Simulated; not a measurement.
# Nb2Si: one candidate structure

Aim: relax Nb2Si from this start, ThSi2 type (I4_1/amd, No. 141), and see where it ends.

Method: DFT PBE, scalar-relativistic, plane waves, PAW.

**1. Starting point**

The structure is tetragonal, space group I4_1/amd (No. 141). The conventional cell has a = 3.786 Å, b = 3.786 Å, c = 13.164 Å, α = 90.00°, β = 90.00°, γ = 90.00°. Around Nb (site symmetry 2mm) lie 3 Nb at 2.19 to 2.20 Å and 6 Si at 2.89 to 2.90 Å. Around Si (site symmetry -4m2) lie 12 Nb at 2.89 to 2.90 Å.

Coordinates:

```cif
data_structure
_symmetry_space_group_name_H-M 'P 1'
_symmetry_Int_Tables_number 1
_cell_length_a 7.1057
_cell_length_b 7.1057
_cell_length_c 7.1057
_cell_angle_alpha 149.098
_cell_angle_beta 149.098
_cell_angle_gamma 44.267
_cell_volume 94.35
loop_
_atom_site_label
_atom_site_type_symbol
_atom_site_fract_x
_atom_site_fract_y
_atom_site_fract_z
_atom_site_occupancy
Nb1 Nb 0.41650 0.41650 0.00000 1
Nb2 Nb 0.16650 0.66650 0.50000 1
Nb3 Nb 0.33350 0.83350 0.50000 1
Nb4 Nb 0.58350 0.58350 0.00000 1
Si1 Si 0.00000 0.00000 0.00000 1
Si2 Si 0.75000 0.25000 0.50000 1
```

**2. Quick check of gap, pressure and forces**

Contents of input.yaml:

```yaml
crystal:
  lattice:
    - [-1.8930444883, 1.8930444883, 6.5820688872]
    - [1.8930444883, -1.8930444883, 6.5820688872]
    - [1.8930444883, 1.8930444883, -6.5820688872]
  atoms:
    - { symbol: Nb, position: [0.4165, 0.4165, 0.0] }
    - { symbol: Nb, position: [0.1665, 0.6665, 0.5] }
    - { symbol: Nb, position: [0.3335, 0.8335, 0.5] }
    - { symbol: Nb, position: [0.5835, 0.5835, 0.0] }
    - { symbol: Si, position: [0.0, 0.0, 0.0] }
    - { symbol: Si, position: [0.75, 0.25, 0.5] }
basis:
  ecutwfc: 420
kpoints:
  mp_grid: { grid: [6, 6, 6] }
hamiltonian:
  xc: pbe
scf:
  occupations: { method: gaussian, width: 0.1 }
  lower_state_search: "off"
output:
  forces: true
  stress: true
  eigenvalues: true
```

Run with:

```console
$ dft run input.yaml --threads 1 --pin off --max-ram 2560MiB --backend cpu --events-out ev --progress --plain --runs-dir out
```

Log, shortened:

```text
Warning: RAYON_NUM_THREADS=1 ignored (pool sized by the plan → 1); use --threads N
[...]
Pseudopotentials: kind: paw
Pseudopotential: Nb, paw, valence charge 13, recommended cutoff 420 eV (normal), Nb.paw
Pseudopotential: Si, paw, valence charge 4, recommended cutoff 420 eV (normal), Si.paw
Functional definition: PBE
[...]
Crystal: 6 atoms, lattice volume = 94.350 Å³
Basis set: ecut = 420 eV, 1833 PW (Γ), FFT grids on a1+a3, a2+a3, a3, exchange–correlation on 54×54×96 points (8 copies of the dense FFT grid, shifted against one another)
Bands: 36, of which v1, the nominal top of the filled ones, is band 30 counted from 1 (29 counted from 0)
Symmetry: 16 space group operations
Space group: I41/amd (ITA 141), of the structure as read, at distance tolerance 4.6e-5 Å
k-points: 30 of 216
[...]
SCF iter   1: F=—  HF=-19470.277124 eV  |F-HF|=—  |Δ(HF+E_count)|=         —  Δρ=1.48e-2  dr2=4.49e-1  ethr=1.77e-3  ⟨swp⟩=5.9  Hψ=4323  notcnv=0
[...]
SCF iter   7: F=-19470.179548 eV  HF=-19470.179548 eV  |F-HF|=7.49e-10  |Δ(HF+E_count)|=   7.59e-9  Δρ=1.62e-6  dr2=2.75e-9  ethr=1.67e-10  ⟨swp⟩=4.0  Hψ=3420  notcnv=0
[...]
SCF converged after 7 iterations
Free energy (F): -19470.179548 eV
[...]
E sigma→0 (E₀):  -19470.164380 eV
Entropy (-TS):   -0.030336 eV (-5.056 meV/atom)
Fermi energy:    17.116608 eV
[...]
--- Forces (eV/Å), atoms counted from 1 ---
  atom   1  Nb     0.00000000     0.00000000     0.83579460
  atom   2  Nb    -0.00000000    -0.00000000     0.83579460
  atom   3  Nb     0.00000000     0.00000000    -0.83579460
  atom   4  Nb    -0.00000000     0.00000000    -0.83579460
  atom   5  Si    -0.00000000     0.00000000     0.00000000
  atom   6  Si     0.00000000     0.00000000     0.00000000
[...]
--- Stress (GPa, compression-positive) ---
       33.782666       0.000000       0.000000
        0.000000      33.782666       0.000000
        0.000000       0.000000      70.124890
  P = ⅓ Tr σ = 45.8967 GPa (458.967 kbar)
--- Band table (eV; the first three rows and the last of 30) ---
[...]
```

Run time: 6.3 s. Hardware: 1 thread of Arm Neoverse V1, shared host; peak memory 0.37 GiB.

Read-out: pressure 45.9 GPa, largest force 0.84 eV/Å, gap on this mesh none (metal). Stress or forces are large, so a loose relaxation on a coarse mesh comes first.

**3. A loose first relaxation**

Edit input.yaml of step 2 so:

```diff
@@ -25 +25,6 @@
   eigenvalues: true
+relax:
+  adjacent_minimum: "off"
+  f_tol: 0.04
+  max_steps: 70
+  cell: { stress_tol: 0.4 }
```

Run with:

```console
$ dft run input.yaml --threads 1 --pin off --max-ram 2560MiB --backend cpu --events-out ev --progress --plain --runs-dir out
```

Log:

```text
Warning: RAYON_NUM_THREADS=1 ignored (pool sized by the plan → 1); use --threads N
basis.fft_grid_basis auto: the FFT boxes are laid along the combinations [[1, 0, 1], [0, 1, 1], [0, 0, 1]] of the cell's own vectors, 3.786, 3.786 and 7.106 Å long. The dense box has 27×27×48 points. Along the cell's own vectors, as sized, it would have 48×48×48, 3.16 times as many. Of the 16 symmetry operations that the crystal satisfies within crystal.symmetry.tolerance (time reversal apart; of a slab, those that keep its plane) the dense box along the cell's own vectors carries 16, and the one as laid loses 14 of those. basis.fft_grid_basis: typed keeps the cell's own vectors: state it where this run's energies or levels are differenced outside the engine with another run's, or held beside a run that keeps those vectors.
Engine: dft, aarch64-unknown-linux-gnu
[... 4 set-up lines as earlier in the session ...]
  parameter kappa = 0.804
  parameter beta = 0.06672455060314922
  exchange = pbe_x(kappa = kappa, mu = beta*pi^2/3)
  correlation = pbe_c(beta = beta)
Crystal: 6 atoms, lattice volume = 94.350 Å³
Basis set: ecut = 420 eV, 1833 PW (Γ), FFT grids on a1+a3, a2+a3, a3, exchange–correlation on 54×54×96 points (8 copies of the dense FFT grid, shifted against one another)
Bands: 36, of which v1, the nominal top of the filled ones, is band 30 counted from 1 (29 counted from 0)
[... 2 set-up lines as earlier in the session ...]
k-points: 30 of 216
Non-local potential: Nb, projectors of the file, l = 0: 3, l = 1: 2, l = 2: 2, l = 3: 1
Non-local potential: Si, projectors of the file, l = 0: 2, l = 1: 2, l = 2: 2
PAW form: soft (Blöchl's): semilocal exchange-correlation on the pseudo side does not see the compensation charge
PAW one-centre angular grid: Nb, 590 points (default); XC on 64 Gauss nodes
PAW one-centre angular grid: Si, 110 points (default); XC on 64 Gauss nodes
Initial density: superposition of atomic densities (neutral atoms: chi_scale 0, normalization atom), corrected by the library's trained network
Initial wavefunctions: pseudopotential atomic-orbital guess
Functional: x = pbe(κ = 0.804, μ = 0.2195149727645171), c = pbe(β = 0.06672455060314922)
SCF iter   1: F=—  HF=-19470.277117 eV  |F-HF|=—  |Δ(HF+E_count)|=         —  Δρ=1.48e-2  dr2=4.49e-1  ethr=1.77e-3  ⟨swp⟩=5.9  Hψ=4322  notcnv=0
preconditioner: auto → Kerker (q_TF=auto, 2.530 Å⁻¹)  [metal: Δε(μ)=0.015 eV  Ē_g=5.012 eV  σ=0.100 eV  W_gap=0.08  n_scr=24 (ndim 8)  ℏωp=20.2 eV  f_vac=0.000  D(μ)=6.26/eV (n_scr^D=62)]
SCF iter   2: F=—  HF=-19470.212576 eV  |F-HF|=—  |Δ(HF+E_count)|=   6.45e-2  Δρ=8.44e-3  dr2=1.51e-1  ethr=7.48e-4  ⟨swp⟩=1.0  Hψ=1322  notcnv=0
SCF iter   3: F=—  HF=-19470.179793 eV  |F-HF|=—  |Δ(HF+E_count)|=   3.28e-2  Δρ=1.16e-3  dr2=9.76e-4  ethr=2.52e-4  ⟨swp⟩=2.1  Hψ=1586  notcnv=0
SCF iter   4: F=—  HF=-19470.179564 eV  |F-HF|=—  |Δ(HF+E_count)|=   2.29e-4  Δρ=2.21e-4  dr2=6.78e-5  ethr=1.63e-6  ⟨swp⟩=2.4  Hψ=1782  notcnv=0  defer=1
SCF iter   5: F=—  HF=-19470.179548 eV  |F-HF|=—  |Δ(HF+E_count)|=   1.68e-5  Δρ=4.86e-5  dr2=2.08e-6  ethr=1.13e-7  ⟨swp⟩=2.0  Hψ=1479  notcnv=0  defer=16
SCF iter   6: F=—  HF=-19470.179548 eV  |F-HF|=—  |Δ(HF+E_count)|=   8.73e-8  Δρ=1.11e-5  dr2=1.44e-7  ethr=1.67e-10  ⟨swp⟩=8.4  Hψ=4648  notcnv=0
SCF iter   7: F=-19470.179548 eV  HF=-19470.179548 eV  |F-HF|=7.60e-10  |Δ(HF+E_count)|=   7.79e-9  Δρ=1.62e-6  dr2=2.76e-9  ethr=1.67e-10  ⟨swp⟩=4.0  Hψ=3421  notcnv=0
SCF 1 converged in 7 iterations: F = -19470.179548 eV  dr2 = 2.76e-9
relax step   1: F+E_penalty+E_count = -19470.17954765 eV  Δ(F+E_penalty+E_count) = +0.000e0 eV  max|allowed force component| = 8.358e-1 eV/Å  Δτ_max = 0.0000 Å  P = +45.897 GPa  Ω = 94.350 Å³  (7 SCF iters, dr2 threshold 1.00e-7 eV, accepted)
[... from here on, the SCF cycles and remarks between the steps are left out ...]
relax step   2: F+E_penalty+E_count = -19472.49521123 eV  Δ(F+E_penalty+E_count) = -2.316e0 eV  max|allowed force component| = 1.197e0 eV/Å  Δτ_max = 0.0166 Å  P = +23.343 GPa  Ω = 103.400 Å³  energy of the carried Pulay correction = -1.971e-3 eV  (6 SCF iters, dr2 threshold 6.00e-7 eV, accepted)
relax step   3: F+E_penalty+E_count = -19473.75379178 eV  Δ(F+E_penalty+E_count) = -1.259e0 eV  max|allowed force component| = 1.223e0 eV/Å  Δτ_max = 0.0335 Å  P = +11.798 GPa  Ω = 109.409 Å³  energy of the carried Pulay correction = -3.184e-3 eV  (6 SCF iters, dr2 threshold 6.00e-7 eV, accepted)
relax step   4: F+E_penalty+E_count = -19474.70677107 eV  Δ(F+E_penalty+E_count) = -9.530e-1 eV  max|allowed force component| = 1.212e0 eV/Å  Δτ_max = 0.0504 Å  P = +9.547 GPa  Ω = 109.034 Å³  energy of the carried Pulay correction = -3.111e-3 eV  (6 SCF iters, dr2 threshold 6.00e-7 eV, accepted)
relax step   5: F+E_penalty+E_count = -19475.65344453 eV  Δ(F+E_penalty+E_count) = -9.467e-1 eV  max|allowed force component| = 7.234e-1 eV/Å  Δτ_max = 0.0437 Å  P = +3.442 GPa  Ω = 112.147 Å³  energy of the carried Pulay correction = -3.714e-3 eV  (6 SCF iters, dr2 threshold 6.00e-7 eV, accepted)
relax step   6: F+E_penalty+E_count = -19476.58856325 eV  Δ(F+E_penalty+E_count) = -9.351e-1 eV  max|allowed force component| = 1.701e-1 eV/Å  Δτ_max = 0.0420 Å  P = +0.575 GPa  Ω = 112.422 Å³  energy of the carried Pulay correction = -3.766e-3 eV  (6 SCF iters, dr2 threshold 6.00e-7 eV, accepted)
relax step   7: F+E_penalty+E_count = -19477.40827282 eV  Δ(F+E_penalty+E_count) = -8.197e-1 eV  max|allowed force component| = 4.668e-1 eV/Å  Δτ_max = 0.0368 Å  P = +0.844 GPa  Ω = 110.288 Å³  energy of the carried Pulay correction = -3.356e-3 eV  (6 SCF iters, dr2 threshold 6.00e-7 eV, accepted)
relax step   8: F+E_penalty+E_count = -19477.91979153 eV  Δ(F+E_penalty+E_count) = -5.115e-1 eV  max|allowed force component| = 2.430e-1 eV/Å  Δτ_max = 0.0081 Å  P = -0.651 GPa  Ω = 109.189 Å³  energy of the carried Pulay correction = -3.141e-3 eV  (6 SCF iters, dr2 threshold 6.00e-7 eV, accepted)
relax step   9: F+E_penalty+E_count = -19478.14100753 eV  Δ(F+E_penalty+E_count) = -2.212e-1 eV  max|allowed force component| = 2.604e-1 eV/Å  Δτ_max = 0.0041 Å  P = -1.134 GPa  Ω = 107.018 Å³  energy of the carried Pulay correction = -2.710e-3 eV  (6 SCF iters, dr2 threshold 6.00e-7 eV, accepted)
relax step  10: F+E_penalty+E_count = -19478.15471138 eV  Δ(F+E_penalty+E_count) = -1.370e-2 eV  max|allowed force component| = 6.525e-3 eV/Å  Δτ_max = 0.0121 Å  P = +0.850 GPa  Ω = 105.109 Å³  energy of the carried Pulay correction = -2.324e-3 eV  (6 SCF iters, dr2 threshold 6.00e-7 eV, accepted)
relax step  11: F+E_penalty+E_count = -19478.15599975 eV  Δ(F+E_penalty+E_count) = -1.288e-3 eV  max|allowed force component| = 1.463e-2 eV/Å  Δτ_max = 0.0012 Å  P = +0.105 GPa  Ω = 105.610 Å³  energy of the carried Pulay correction = -2.426e-3 eV  (6 SCF iters, dr2 threshold 6.00e-7 eV, accepted)
relax step  12: F+E_penalty+E_count = -19478.74542187 eV  Δ(F+E_penalty+E_count) = -5.894e-1 eV  max|allowed force component| = 5.239e-2 eV/Å  Δτ_max = 0.0000 Å  P = +5.352 GPa  Ω = 105.610 Å³  stress off target by 1.46e1 GPa  SCF on the basis re-selected at this cell (its energy is not comparable with the rows above)  (6 SCF iters)
relax step  13: F+E_penalty+E_count = -19478.98747582 eV  Δ(F+E_penalty+E_count) = -2.421e-1 eV  max|allowed force component| = 3.665e-2 eV/Å  Δτ_max = 0.0007 Å  P = +2.714 GPa  Ω = 106.850 Å³  energy of the carried Pulay correction = -2.611e-4 eV  (6 SCF iters, dr2 threshold 6.00e-7 eV, accepted)
relax step  14: F+E_penalty+E_count = -19479.14896999 eV  Δ(F+E_penalty+E_count) = -1.615e-1 eV  max|allowed force component| = 1.536e-1 eV/Å  Δτ_max = 0.0047 Å  P = +1.238 GPa  Ω = 107.652 Å³  energy of the carried Pulay correction = -4.523e-4 eV  (6 SCF iters, dr2 threshold 6.00e-7 eV, accepted)
relax step  15: F+E_penalty+E_count = -19479.29498518 eV  Δ(F+E_penalty+E_count) = -1.460e-1 eV  max|allowed force component| = 3.448e-1 eV/Å  Δτ_max = 0.0119 Å  P = +1.139 GPa  Ω = 106.945 Å³  energy of the carried Pulay correction = -3.512e-4 eV  (6 SCF iters, dr2 threshold 6.00e-7 eV, accepted)
relax step  16: F+E_penalty+E_count = -19479.47854209 eV  Δ(F+E_penalty+E_count) = -1.836e-1 eV  max|allowed force component| = 3.874e-1 eV/Å  Δτ_max = 0.0142 Å  P = +1.180 GPa  Ω = 106.094 Å³  energy of the carried Pulay correction = -2.283e-4 eV  (6 SCF iters, dr2 threshold 6.00e-7 eV, accepted)
relax step  17: F+E_penalty+E_count = -19479.78598584 eV  Δ(F+E_penalty+E_count) = -3.074e-1 eV  max|allowed force component| = 1.610e-1 eV/Å  Δτ_max = 0.0288 Å  P = +1.295 GPa  Ω = 104.417 Å³  energy of the carried Pulay correction = +2.672e-5 eV  (6 SCF iters, dr2 threshold 6.00e-7 eV, accepted)
relax step  18: F+E_penalty+E_count = -19480.08471523 eV  Δ(F+E_penalty+E_count) = -2.987e-1 eV  max|allowed force component| = 3.140e-1 eV/Å  Δτ_max = 0.0113 Å  P = +2.416 GPa  Ω = 102.509 Å³  energy of the carried Pulay correction = +2.872e-4 eV  (6 SCF iters, dr2 threshold 6.00e-7 eV, accepted)
relax step  19: F+E_penalty+E_count = -19480.37625849 eV  Δ(F+E_penalty+E_count) = -2.915e-1 eV  max|allowed force component| = 1.601e-1 eV/Å  Δτ_max = 0.0237 Å  P = +3.198 GPa  Ω = 100.629 Å³  energy of the carried Pulay correction = +5.111e-4 eV  (6 SCF iters, dr2 threshold 6.00e-7 eV, accepted)
relax step  20: F+E_penalty+E_count = -19480.56966802 eV  Δ(F+E_penalty+E_count) = -1.934e-1 eV  max|allowed force component| = 1.727e-1 eV/Å  Δτ_max = 0.0014 Å  P = +2.333 GPa  Ω = 100.164 Å³  energy of the carried Pulay correction = +5.345e-4 eV  (6 SCF iters, dr2 threshold 6.00e-7 eV, accepted)
relax step  21: F+E_penalty+E_count = -19480.66063562 eV  Δ(F+E_penalty+E_count) = -9.097e-2 eV  max|allowed force component| = 1.530e-1 eV/Å  Δτ_max = 0.0084 Å  P = -0.268 GPa  Ω = 100.900 Å³  energy of the carried Pulay correction = +4.016e-4 eV  (5 SCF iters, dr2 threshold 6.00e-7 eV, accepted)
relax step  22: F+E_penalty+E_count = -19480.65767885 eV  Δ(F+E_penalty+E_count) = +2.957e-3 eV  max|allowed force component| = 1.270e-1 eV/Å  Δτ_max = 0.0106 Å  P = +0.865 GPa  Ω = 99.621 Å³  energy of the carried Pulay correction = +5.483e-4 eV  (5 SCF iters, dr2 threshold 6.00e-7 eV, rejected (line search))
relax step  23: F+E_penalty+E_count = -19480.66881152 eV  Δ(F+E_penalty+E_count) = -8.176e-3 eV  max|allowed force component| = 2.424e-2 eV/Å  Δτ_max = 0.0047 Å  P = -0.052 GPa  Ω = 100.467 Å³  energy of the carried Pulay correction = +4.502e-4 eV  (7 SCF iters, accepted)
relax step  24: F+E_penalty+E_count = -19480.83357052 eV  Δ(F+E_penalty+E_count) = -1.648e-1 eV  max|allowed force component| = 1.723e-2 eV/Å  Δτ_max = 0.0000 Å  P = +1.812 GPa  Ω = 100.467 Å³  stress off target by 5.12e0 GPa  SCF on the basis re-selected at this cell (its energy is not comparable with the rows above)  (6 SCF iters)
relax step  25: F+E_penalty+E_count = -19480.86125484 eV  Δ(F+E_penalty+E_count) = -2.768e-2 eV  max|allowed force component| = 1.721e-2 eV/Å  Δτ_max = 0.0003 Å  P = +0.778 GPa  Ω = 100.907 Å³  energy of the carried Pulay correction = -8.333e-5 eV  (5 SCF iters, dr2 threshold 6.00e-7 eV, accepted)
relax step  26: F+E_penalty+E_count = -19480.86502395 eV  Δ(F+E_penalty+E_count) = -3.769e-3 eV  max|allowed force component| = 3.772e-3 eV/Å  Δτ_max = 0.0005 Å  P = -0.005 GPa  Ω = 101.336 Å³  energy of the carried Pulay correction = -1.653e-4 eV  (4 SCF iters, dr2 threshold 6.00e-7 eV, accepted)
relax step  27: F+E_penalty+E_count = -19480.86524322 eV  Δ(F+E_penalty+E_count) = -2.193e-4 eV  max|allowed force component| = 4.026e-3 eV/Å  Δτ_max = 0.0000 Å  P = -0.004 GPa  Ω = 101.336 Å³  stress off target by 1.38e-1 GPa  SCF on the basis re-selected at this cell (its energy is not comparable with the rows above)  (4 SCF iters)
basis re-selected at this cell: Δ(F+E_penalty+E_count) = -2.193e-4 eV, ΔP = +0.001 GPa vs the last step (what re-selecting the basis moved, of the pressure what is left beyond the Pulay correction that the steps carried, after the strain that the cell walked since its last selection, with what the two solves' SCF thresholds leave and, on support functions, any second-order correction that the steps lacked; it is no measure of the basis error at this ecutwfc). This SCF's stress stands 1.38e-1 GPa from its target on what of the cell is left free (relax.cell.stress_tol is 4.00e-1 GPa) and its largest allowed force component is 4.03e-3 eV/Å (relax.f_tol is 4.00e-2 eV/Å): within both
SCF converged after 4 iterations
Free energy (F): -19480.865243 eV
Harris-Foulkes:  -19480.865243 eV  (|F-HF|=1.13e-10)
Internal energy: -19480.848629 eV  (E = F + TS)
E sigma→0 (E₀):  -19480.856936 eV
Entropy (-TS):   -0.016614 eV (-2.769 meV/atom)
Fermi energy:    16.034310 eV
--- Per-component energies (eV) ---
  E_band       = -312.123555
  E_kinetic    = 1666.258687
  E_local      = -3329.907934  (includes V_loc(G=0)·N_el)
  E_nonlocal   = 531.243630
  E_hartree    = 1102.738747
  E_xc         = -815.457468
  E_vxc        = -949.381253  (∫ρ·V_xc dr)
  E_paw        = -13319.526439  (= ΣΔE_a)
  E_vpaw       = -435.814623  (= ΣTr[D̂ρ^β])
  E_aug_tail   = 0.000039  (compensation charges beyond the density's cutoff)
  E_ewald      = -5316.197891
  E_smearing   = -0.016614  (= −TS)
  E_closure    = -0.000000  (closes the sum)
  Σ components = -19480.865243   (vs F -19480.865243, Δ=0.00e0)
--- Forces (eV/Å), atoms counted from 1 ---
  atom   1  Nb     0.00000000    -0.00000000     0.00402585
  atom   2  Nb     0.00000000     0.00000000     0.00402585
  atom   3  Nb     0.00000000    -0.00000000    -0.00402585
  atom   4  Nb     0.00000000     0.00000000    -0.00402585
  atom   5  Si     0.00000000     0.00000000     0.00000000
  atom   6  Si    -0.00000000     0.00000000     0.00000000
  max |Σ_I F_I| component: 6.51e-18 eV/Å
--- Stress (GPa, compression-positive) ---
       -0.075017       0.000000       0.000000
        0.000000      -0.075017       0.000000
        0.000000       0.000000       0.137939
  P = ⅓ Tr σ = -0.0040 GPa (-0.040 kbar)
--- Band table (eV; the first three rows and the last of 30) ---
  k-point 0: bands = ["-38.8297", "-38.8258", "-38.7598", "-38.7558", "-15.2585", "-15.1795", "-14.7668", "-14.6807", "-14.4505", "-14.4505", "-14.4085", "-14.4085", "-14.3940", "-14.3940", "-14.3076", "-14.3076", "4.8616", "5.0702", "9.7355", "10.5783", "12.2459", "12.5692", "13.2525", "13.3165", "13.5277", "13.7622", "14.7968", "15.0372", "16.5015", "16.5015", "16.5738", "16.7229", "16.7229", "16.9756", "18.2434", "18.2434"]
[... 3 lines left out ...]
--- Relaxed structure (24 steps of the walk, 23 accepted, 3 SCFs on fresh bases) ---
  F+E_penalty+E_count = -19480.86524322 eV   max|allowed force component| = 4.026e-3 eV/Å   (the final SCF, on the basis selected at the relaxed cell)
  cell:  # Å, volume = 101.3361 Å³
    - [-1.428921614733577, 1.428921614733577, 12.407589705735942]
    - [1.428921614733577, -1.428921614733577, 12.407589705735942]
    - [1.428921614733577, 1.428921614733577, -12.407589705735942]
  atoms:
    - { symbol: Nb, position: [0.42731795897228303, 0.42731795897228303, -1.5509925918029335e-34] }
    - { symbol: Nb, position: [0.17731795897228314, 0.6773179589722831, 0.5] }
    - { symbol: Nb, position: [0.3226820410277169, 0.8226820410277168, 0.5] }
    - { symbol: Nb, position: [0.5726820410277168, 0.5726820410277168, 1.4065705776081022e-33] }
    - { symbol: Si, position: [1.5373920343206964e-19, 1.537392034320692e-19, -5.3425262807199185e-34] }
    - { symbol: Si, position: [0.7499999999999999, 0.25, 0.5] }
```

Run time: 3 min. Hardware: 1 thread of Arm Neoverse V1, shared host; peak memory 0.4 GiB.

The steps of the relaxation:

| step | E - E(step 1) (eV/cell) | largest force component (eV/Å) | pressure (GPa) | volume (Å³) |
| --- | --- | --- | --- | --- |
| 1 | 0.0000 | 0.8358 | 45.90 | 94.35 |
| 2 | -2.3157 | 1.1971 | 23.34 | 103.40 |
| 3 | -3.5742 | 1.2230 | 11.80 | 109.41 |
| 4 | -4.5272 | 1.2124 | 9.55 | 109.03 |
| 5 | -5.4739 | 0.7234 | 3.44 | 112.15 |
| 6 | -6.4090 | 0.1701 | 0.58 | 112.42 |
| 7 | -7.2287 | 0.4668 | 0.84 | 110.29 |
| 8 | -7.7402 | 0.2430 | -0.65 | 109.19 |
| 9 | -7.9615 | 0.2604 | -1.13 | 107.02 |
| 10 | -7.9752 | 0.0065 | 0.85 | 105.11 |
| 11 | -7.9765 | 0.0146 | 0.10 | 105.61 |
| 12 | -8.5659 | 0.0524 | 5.35 | 105.61 |
| 13 | -8.8079 | 0.0367 | 2.71 | 106.85 |
| 14 | -8.9694 | 0.1536 | 1.24 | 107.65 |
| 15 | -9.1154 | 0.3448 | 1.14 | 106.94 |
| 16 | -9.2990 | 0.3874 | 1.18 | 106.09 |
| 17 | -9.6064 | 0.1610 | 1.29 | 104.42 |
| 18 | -9.9052 | 0.3140 | 2.42 | 102.51 |
| 19 | -10.1967 | 0.1601 | 3.20 | 100.63 |
| 20 | -10.3901 | 0.1727 | 2.33 | 100.16 |
| 21 | -10.4811 | 0.1530 | -0.27 | 100.90 |
| 22 | -10.4781 | 0.1270 | 0.87 | 99.62 |
| 23 | -10.4893 | 0.0242 | -0.05 | 100.47 |
| 24 | -10.6540 | 0.0172 | 1.81 | 100.47 |
| 25 | -10.6817 | 0.0172 | 0.78 | 100.91 |
| 26 | -10.6855 | 0.0038 | 0.00 | 101.34 |
| 27 | -10.6857 | 0.0040 | 0.00 | 101.34 |

Step 1 is the start. Steps 12, 24, 27 each repeat the geometry before them on a plane-wave basis chosen anew, so the energy can jump there without any move. Step 22 was tried and not accepted.

Lengths and angles in the start's conventional setting:

|  | before | after | change |
| --- | --- | --- | --- |
| a (Å) | 3.786 | 2.858 | -24.5 % |
| b (Å) | 3.786 | 2.858 | -24.5 % |
| c (Å) | 13.164 | 24.815 | +88.5 % |
| volume (Å³/atom) | 15.73 | 16.89 | +7.4 % |
| shortest distance (Å) | 2.186 | 2.709 | +23.9 % |
| space group (0.01 Å) | I4_1/amd | I4_1/amd | same |

The run keeps the 16 symmetry operations of the start, so it could not have lowered the symmetry.

[end of part 1 of 2]
